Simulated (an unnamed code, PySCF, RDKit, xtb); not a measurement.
**SiSbH3: a search for the lowest isomer**

Given the formula SiSbH3 and nothing else, which arrangement of the atoms is the most stable in the gas at 298.15 K, and what are its properties?

Plan: many cheap relaxations first (GFN2-xTB), then density-functional screening, relaxation at PBE0-D3(BJ)/def2-SVP, vibrations and a final energy. The numbers are computed, not measured.

6 further runs of the same task are left out: 6 set aside as unsound or not needed.

## (1) Drawing up candidates

A program enumerates the bonding patterns with one Lewis structure each (two rings at most, one unusual centre or charged pair), with their diastereomers. O–O, O–halogen and N–halogen bonds and N–N–N chains are not drawn. That gives 3 candidates.

```tsv
label	SMILES	spin
c255	[SiH][SbH2]	triplet
c441	[SiH][SbH2]	singlet
c532	[SiH2]=[SbH]	singlet
```

Candidates are built by distance geometry, with a force field where one applies, in up to four conformers (letters a to d). 6 starts with atoms placed at random are added, to find patterns that the rules miss.

**Question.** With final energies at CCSD(T)/def2-TZVPP, which structure will this search put lowest in free energy, and by what margin?

| quantity | value |
| --- | --- |
| lowest structure found | [SiH2]=[SbH], singlet, Cs |
| next finalist | [SiH2][SbH] ‡, triplet, 21.9 kcal/mol higher in G |
| share at equilibrium, among the finalists | 100.0 % |
| harmonic wavenumbers, lowest and highest (PBE0-D3(BJ)/def2-SVP) | 393 and 2259 cm⁻¹ |
| rotational constants, same geometry | 2.805, 0.1169, 0.1122 cm⁻¹ |
| dipole moment (PBE0/def2-TZVPD) | 0.62 D |
| HOMO energy (PBE0/def2-TZVPD) | -6.26 eV |
| LUMO energy (PBE0/def2-TZVPD) | -2.42 eV |
| HOMO–LUMO gap (PBE0/def2-TZVPD) | 3.84 eV |
| lowest excitation (TD-CAM-B3LYP/def2-SVPD) | 3.57 eV (f = 0.163) |
| strongest of the states computed, same level | 6.38 eV (f = 0.234) |
| lowest triplet excitation, same level, Tamm-Dancoff | 1.56 eV |
| vertical ionisation energy | 8.18 eV |
| vertical electron affinity | 0.75 eV |
| vertical triplet less singlet | +1.57 eV |

`[SiH2]=[SbH]` comes out lowest. The margin of 21.9 kcal/mol over the next finalist is beyond the usual error of the last level; it says nothing of structures that weren't ranked. r2SCAN-D4/def2-SVP, PBE0-D3(BJ)/def2-SVP, HF/def2-TZVPP and MP2/def2-TZVPP already put its bonding pattern lowest among the structures in one piece. Spin-orbit coupling, which matters for elements this heavy, is left out. The search is not exhaustive (a finite list of starts, one conformer a finalist), so a lower isomer can't be ruled out.

‡ marks the bonded skeleton alone, with all bonds drawn single: no Lewis structure was assigned that passes a check against the bond lengths.
